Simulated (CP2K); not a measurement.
**C2H8O2Si (Si(OH)2Me2): PM6**

Aim: the energy difference between two shapes of C2H8O2Si (Si(OH)2Me2) at PM6, from 2 runs. 

The results are computed with CP2K 2026.2.

### 1 The molecule

The species is C2H8O2Si (13 atoms), meant as a singlet with charge 0. As SMILES, `C[Si](C)(O)O`. The coordinates come from a GFN2-xTB relaxation. This is one conformer, not always the lowest.

Bond lengths: Si1–O2 1.639 Å, Si1–O4 1.639 Å, Si1–C6 1.895 Å, Si1–C10 1.895 Å, O2–H3 0.954 Å, O4–H5 0.954 Å, C6–H7 1.086 Å, C6–H8 1.085 Å, C6–H9 1.084 Å, C10–H11 1.084 Å, C10–H12 1.086 Å, C10–H13 1.085 Å. Some angles: O2–Si1–O4 111.1°, O2–Si1–C6 112.9°, O2–Si1–C10 103.1°, O4–Si1–C6 103.2°, O4–Si1–C10 112.8°, C6–Si1–C10 114.1°, Si1–O2–H3 121.0°, Si1–O4–H5 120.5°, Si1–C6–H7 111.2°, Si1–C6–H8 111.2°.

### 2 Energy and forces at PM6

File molecule.xyz:

```xyz
13

Si     0.293500    -0.000330     0.204170
O      0.277730    -0.097520     1.840050
H      0.602470     0.619950     2.377920
O      1.826640     0.094110    -0.367180
H      2.443820    -0.616830    -0.214980
C     -0.508000     1.588690    -0.446710
H      0.070880     2.463230    -0.165580
H     -1.511800     1.712630    -0.052590
H     -0.576880     1.580970    -1.528530
C     -0.591950    -1.588780    -0.329870
H     -1.641960    -1.564960    -0.061030
H     -0.155260    -2.460200     0.148440
H     -0.529190    -1.730960    -1.404110
```

File mol.inp:

```
&GLOBAL
   PROJECT mol
   RUN_TYPE ENERGY_FORCE
   PRINT_LEVEL MEDIUM
&END GLOBAL

&FORCE_EVAL
   METHOD QS
   &DFT
      CHARGE 0
      MULTIPLICITY 1
      # Quickstep
      &QS
         METHOD PM6
         EPS_DEFAULT 1.0E-10
         &SE
            &COULOMB
               CUTOFF [angstrom] 50
               RC_RANGE [angstrom] 0
            &END COULOMB
            &EXCHANGE
               CUTOFF [angstrom] 50
               RC_RANGE [angstrom] 0
            &END EXCHANGE
         &END SE
      &END QS
      # isolated system
      &POISSON
         PERIODIC NONE
         POISSON_SOLVER ANALYTIC
      &END POISSON
      &SCF
         SCF_GUESS ATOMIC
         EPS_SCF 1.0E-06
         MAX_SCF 80
         ADDED_MOS 8
         &DIAGONALIZATION
            ALGORITHM STANDARD
         &END DIAGONALIZATION
         &MIXING
            METHOD DIRECT_P_MIXING
            ALPHA 0.4
         &END MIXING
      &END SCF
      &PRINT
         &MOMENTS
            PERIODIC F
            REFERENCE COM
            MAX_MOMENT 1
         &END MOMENTS
         &MO ON
            ENERGIES T
            OCCUPATION_NUMBERS T
            NDIGITS 6
            &EACH
               QS_SCF 0
            &END EACH
            ADD_LAST NUMERIC
         &END MO
         &HIRSHFELD OFF
         &END HIRSHFELD
      &END PRINT
   &END DFT
   # atoms, cell and kinds
   &SUBSYS
      &CELL
         ABC [angstrom] 12.1 12.9 11.9
         PERIODIC NONE
      &END CELL
      &TOPOLOGY
         COORD_FILE_NAME molecule.xyz
         COORD_FILE_FORMAT XYZ
         &CENTER_COORDINATES
         &END CENTER_COORDINATES
      &END TOPOLOGY
   &END SUBSYS
   # extra output
   &PRINT
      &FORCES ON
      &END FORCES
   &END PRINT
&END FORCE_EVAL
```

Command:

```console
$ OMP_NUM_THREADS=1 cp2k.psmp -i mol.inp -o mol.out
```

The log of the run:

```text
CP2K| version string:                                       CP2K version 2026.2
 CP2K| Input file name                                                   mol.inp

 GLOBAL| Basis set file name                                           BASIS_SET
 GLOBAL| Potential file name                                           POTENTIAL
 GLOBAL| Coordinate file name                                       molecule.xyz
 GLOBAL| Method name                                                        CP2K
 GLOBAL| Project name                                                        mol
 GLOBAL| Run type                                                   ENERGY_FORCE
 GLOBAL| FFT library                                                       FFTW3
 GLOBAL| Diagonalization library                                       ScaLAPACK
 GLOBAL| Global print level                                               MEDIUM
 GLOBAL| Total number of message passing processes                             1
 GLOBAL| Number of threads for this process                                    1
 GLOBAL| CPU model name                                                  UNKNOWN

 CELL| Volume [angstrom^3]:                                          1857.471000
 CELL| Vector a [angstrom]:      12.100     0.000     0.000   |a| =    12.100000
 CELL| Vector b [angstrom]:       0.000    12.900     0.000   |b| =    12.900000
 CELL| Vector c [angstrom]:       0.000     0.000    11.900   |c| =    11.900000
 CELL| Angle (b,c), alpha [degree]:                                    90.000000
 CELL| Angle (a,c), beta  [degree]:                                    90.000000
 CELL| Angle (a,b), gamma [degree]:                                    90.000000
 CELL| Numerically orthorhombic:                                             YES
 CELL| Periodicity                                                          NONE

 GENERATE|  Preliminary Number of Bonds generated:                             0
 GENERATE|  Achieved consistency in connectivity generation.

                                   2008 - 2015

 SEMIEMPIRICAL|                             Coulomb Integral cutoff/taper values
 SEMIEMPIRICAL| Cutoff [a.u.]                                             94.486
 SEMIEMPIRICAL| Taper  [a.u.]                                             94.486
 SEMIEMPIRICAL| Range  [a.u.]                                              0.000

 SEMIEMPIRICAL|                            Exchange Integral cutoff/taper values
 SEMIEMPIRICAL| Cutoff [a.u.]                                             94.486
 SEMIEMPIRICAL| Taper  [a.u.]                                             94.486
 SEMIEMPIRICAL| Range  [a.u.]                                              0.000

 ATOMIC KIND INFORMATION

  1. Atomic kind: Si                                    Number of atoms:       1

     Orbital Basis Set                                            Silicon_STO-6G

       Number of orbital shell sets:                                           3
       Number of orbital shells:                                               3
       Number of primitive Cartesian functions:                               18
       Number of Cartesian basis functions:                                   10
       Number of spherical basis functions:                                    9
       Norm type:                                                              2

     AE Potential information for                                        Silicon
       Gaussian exponent of the core charge distribution:               1.623245
       Electronic configuration (s p d ...):                       2   2   0   0

  2. Atomic kind: O                                     Number of atoms:       2

     Orbital Basis Set                                             Oxygen_STO-6G

       Number of orbital shell sets:                                           2
       Number of orbital shells:                                               2
       Number of primitive Cartesian functions:                               12
       Number of Cartesian basis functions:                                    4
       Number of spherical basis functions:                                    4
       Norm type:                                                              2

     AE Potential information for                                         Oxygen
       Gaussian exponent of the core charge distribution:               3.753049
       Electronic configuration (s p d ...):                       2   4   0   0

  3. Atomic kind: H                                     Number of atoms:       8

     Orbital Basis Set                                           Hydrogen_STO-6G

       Number of orbital shell sets:                                           1
       Number of orbital shells:                                               1
       Number of primitive Cartesian functions:                                6
       Number of Cartesian basis functions:                                    1
       Number of spherical basis functions:                                    1
       Norm type:                                                              2

     AE Potential information for                                       Hydrogen
       Gaussian exponent of the core charge distribution:              12.500000
       Electronic configuration (s p d ...):                       1   0   0   0

  4. Atomic kind: C                                     Number of atoms:       2

     Orbital Basis Set                                             Carbon_STO-6G

       Number of orbital shell sets:                                           2
       Number of orbital shells:                                               2
       Number of primitive Cartesian functions:                               12
       Number of Cartesian basis functions:                                    4
       Number of spherical basis functions:                                    4
       Norm type:                                                              2

     AE Potential information for                                         Carbon
       Gaussian exponent of the core charge distribution:               3.373250
       Electronic configuration (s p d ...):                       2   2   0   0

 MOLECULE KIND INFORMATION

 All atoms are their own molecule, skipping detailed information

 TOTAL NUMBERS AND MAXIMUM NUMBERS

  Total number of            - Atomic kinds:                                   4
                             - Atoms:                                         13
                             - Shell sets:                                    19
                             - Shells:                                        19
                             - Primitive Cartesian functions:                114
                             - Cartesian basis functions:                     34
                             - Spherical basis functions:                     33

  Maximum angular momentum of the orbital basis functions:                     2

 MODULE QUICKSTEP: ATOMIC COORDINATES IN ANGSTROM

   Atom Kind Element         X             Y             Z       Z(eff)     Mass
      1    1 Si   14      5.942570      6.448155      5.729475   4.0000  28.0855
      2    2 O     8      5.926800      6.350965      7.365355   6.0000  15.9994
      3    3 H     1      6.251540      7.068435      7.903225   1.0000   1.0079
      4    2 O     8      7.475710      6.542595      5.158125   6.0000  15.9994
      5    3 H     1      8.092890      5.831655      5.310325   1.0000   1.0079
      6    4 C     6      5.141070      8.037175      5.078595   4.0000  12.0107
[... 5 lines of this table left out ...]
     12    3 H     1      5.493810      3.988285      5.673745   1.0000   1.0079
     13    3 H     1      5.119880      4.717525      4.121195   1.0000   1.0079

 SCF PARAMETERS         Density guess:                                    ATOMIC
                        --------------------------------------------------------
                        max_scf:                                              80
                        max_scf_history:                                       0
                        max_diis:                                              4
                        --------------------------------------------------------
                        eps_scf:                                        1.00E-06
                        eps_scf_history:                                0.00E+00
                        eps_diis:                                       1.00E-01
                        eps_eigval:                                     1.00E-05
                        --------------------------------------------------------
                        level_shift [a.u.]:                             0.000000
                        added MOs                                         8    0
                        --------------------------------------------------------
                        Mixing method:                           DIRECT_P_MIXING
                        --------------------------------------------------------
                        No outer SCF

 PW_GRID| Information for grid number                                          1
 PW_GRID| Cutoff [a.u.]                                                      1.0
 PW_GRID| spherical cutoff:                                                   NO
 PW_GRID|   Bounds   1             -6       5                Points:          12
 PW_GRID|   Bounds   2             -6       5                Points:          12
 PW_GRID|   Bounds   3             -6       5                Points:          12
 PW_GRID| Volume element (a.u.^3)   7.254         Volume (a.u.^3)     12534.8358
 PW_GRID| Grid span                                                    FULLSPACE

 POISSON| Solver                                                        ANALYTIC
 POISSON| Periodicity                                                       NONE

 Extrapolation method: initial_guess

 Number of electrons:                                                         32
 Number of occupied orbitals:                                                 16
 Number of molecular orbitals:                                                24

 Number of orbital functions:                                                 33
 Number of independent orbital functions:                                     33

 SCF WAVEFUNCTION OPTIMIZATION

  Step     Update method      Time    Convergence         Total energy    Change
  ------------------------------------------------------------------------------
     1 P_Mix/Diag. 0.40E+00    0.0     0.80718674       -28.8726077406 -2.89E+01
     2 P_Mix/Diag. 0.40E+00    0.0     0.49809623       -31.6668714492 -2.79E+00
     3 P_Mix/Diag. 0.40E+00    0.0     0.30324050       -33.6711440079 -2.00E+00
     4 P_Mix/Diag. 0.40E+00    0.0     0.18398150       -35.0047598536 -1.33E+00
     5 P_Mix/Diag. 0.40E+00    0.0     0.11157064       -35.8573261826 -8.53E-01
     6 P_Mix/Diag. 0.40E+00    0.0     0.06770143       -36.3901294874 -5.33E-01
     7 DIIS/Diag.  0.67E-02    0.0     0.09811730       -36.7186886460 -3.29E-01
     8 DIIS/Diag.  0.14E-02    0.0     0.00545681       -37.2308200847 -5.12E-01
     9 DIIS/Diag.  0.25E-02    0.0     0.00876026       -37.2307441124  7.60E-05
    10 DIIS/Diag.  0.18E-02    0.0     0.00396294       -37.2308318326 -8.77E-05
    11 DIIS/Diag.  0.20E-03    0.0     0.00027469       -37.2308564351 -2.46E-05
    12 DIIS/Diag.  0.64E-04    0.0     0.00020278       -37.2308570108 -5.76E-07
    13 DIIS/Diag.  0.12E-04    0.0     0.00002196       -37.2308571362 -1.25E-07
    14 DIIS/Diag.  0.46E-05    0.0     0.00001131       -37.2308571382 -1.99E-09
    15 DIIS/Diag.  0.10E-05    0.0     0.00000578       -37.2308571387 -4.86E-10
    16 DIIS/Diag.  0.13E-06    0.0     0.00000047       -37.2308571388 -4.21E-11

  *** SCF run converged in    16 steps ***

  Core-core repulsion energy [eV]:                           2322.23249847059878
  Core Hamiltonian energy [eV]:                             -1691.26523189674481
  Two-electron integral energy [eV]:                        -3288.14082297036975
  Electronic energy [eV]:                                   -3335.33564338192991

  Total energy [eV]:                                        -1013.10314491133101

  Atomic reference energy [eV]:                              1005.82304075889647
  Heat of formation [kcal/mol]:                              -167.88320332977918

 MO| EIGENVALUES AND OCCUPATION NUMBERS
 MO|
 MO|  Index      Eigenvalue [a.u.]        Eigenvalue [eV]             Occupation
 MO|      1              -1.095148             -29.800479               2.000000
 MO|      2              -1.094625             -29.786271               2.000000
 MO|      3              -0.911312             -24.798058               2.000000
 MO|      4              -0.895464             -24.366822               2.000000
 MO|      5              -0.691452             -18.815366               2.000000
 MO|      6              -0.664714             -18.087799               2.000000
[... 16 lines of this table left out ...]
 MO|     23               0.164674               4.481013               0.000000
 MO|     24               0.167627               4.561349               0.000000
 MO| Sum:                                                              32.000000
 MO| E(Fermi):           -0.367047 a.u.         -9.987857 eV
 MO| Band gap:            0.411547 a.u.         11.198761 eV

 POPULATION ANALYSIS

  # Atom   Element   Kind        Atomic population                    Net charge
       1      Si        1                 3.466371                      0.533629
       2      O         2                 6.503693                     -0.503693
       4      O         2                 6.502425                     -0.502425
       3      H         3                 0.651499                      0.348501
       5      H         3                 0.651865                      0.348135
       7      H         3                 0.831548                      0.168452
[... 5 lines of this table left out ...]
       6      C         4                 4.624591                     -0.624591
      10      C         4                 4.623985                     -0.623985
 # Total charge                          32.000000                      0.000000

 SE_DIPOLE| Dipole type                                             non-periodic
 SE_DIPOLE| Moment [a.u.]          -0.27383229      -0.00684716      -0.21214546
 SE_DIPOLE| Moment [Debye]         -0.69601219      -0.01740375      -0.53921991
 SE_DIPOLE| Derivative [a.u.]       0.00000000       0.00000000       0.00000000

 ENERGY| Total FORCE_EVAL ( QS ) energy [hartree]            -37.230857138757770

 FORCES| Atomic forces [hartree/bohr]
 FORCES|   Atom     x               y               z               |f|
 FORCES|      1 -3.54081707E-02 -1.15457231E-05 -2.44039993E-02   4.30034169E-02
 FORCES|      2  5.49353978E-03  1.48775869E-02  1.07983773E-03   1.58961512E-02
 FORCES|      3 -2.52904620E-03 -6.97538670E-03  9.30173696E-03   1.18985043E-02
 FORCES|      4  3.05828295E-03 -1.44327515E-02  5.21300342E-03   1.56471344E-02
 FORCES|      5  8.42772697E-03  6.51494518E-03 -5.87224025E-03   1.21636466E-02
 FORCES|      6  9.28136224E-03 -1.71721778E-02  1.30426385E-02   2.34763241E-02
[... 6 lines of this table left out ...]
 FORCES|     13  1.19514846E-03  8.90398758E-04 -7.24139562E-03   7.39317255E-03
 FORCES| Sum    -4.16333634E-17  2.42861287E-16  3.12250226E-16
 FORCES| Total atomic force                                       3.97762674E-16

 MEMORY| Estimated peak process memory [MiB]                                 139

 -------------------------------------------------------------------------------
 ----                             MULTIGRID INFO                            ----
 -------------------------------------------------------------------------------
 total grid count     :          2352              cutoff [a.u.]            1.00

 -------------------------------------------------------------------------------
 -                                                                             -
 -                                T I M I N G                                  -
 -                                                                             -
 -------------------------------------------------------------------------------
 SUBROUTINE                       CALLS  ASD         SELF TIME        TOTAL TIME
                                MAXIMUM       AVERAGE  MAXIMUM  AVERAGE  MAXIMUM
 CP2K                                 1  1.0    0.002    0.002    0.033    0.033
 qs_forces                            1  2.0    0.000    0.000    0.026    0.026
 qs_energies                          1  3.0    0.000    0.000    0.023    0.023
 scf_env_do_scf                       1  4.0    0.000    0.000    0.022    0.022
 scf_env_do_scf_inner_loop           16  5.0    0.001    0.001    0.022    0.022
 qs_scf_new_mos                      16  6.0    0.000    0.000    0.015    0.015
 calculate_dm_sparse                 16  7.0    0.000    0.000    0.008    0.008
 cp_dbcsr_plus_fm_fm_t               16  8.0    0.000    0.000    0.008    0.008
 rebuild_ks_matrix                   17  6.8    0.000    0.000    0.006    0.006
 build_se_fock_matrix                17  7.8    0.000    0.000    0.006    0.006
 dbcsr_multiply_generic              16  9.0    0.000    0.000    0.006    0.006
 qs_ks_update_qs_env                 16  6.0    0.000    0.000    0.005    0.005
 build_fock_matrix_coulomb           17  8.8    0.002    0.002    0.004    0.004
 make_m2s                            32 10.0    0.000    0.000    0.003    0.003
 qs_init_subsys                       1  2.0    0.001    0.001    0.003    0.003
 -------------------------------------------------------------------------------

 -------------------------------------------------------------------------------
```

Wall time 0.24 s (1 thread of Arm Neoverse V2, shared host).

(Part 1 of 2 ends here.)
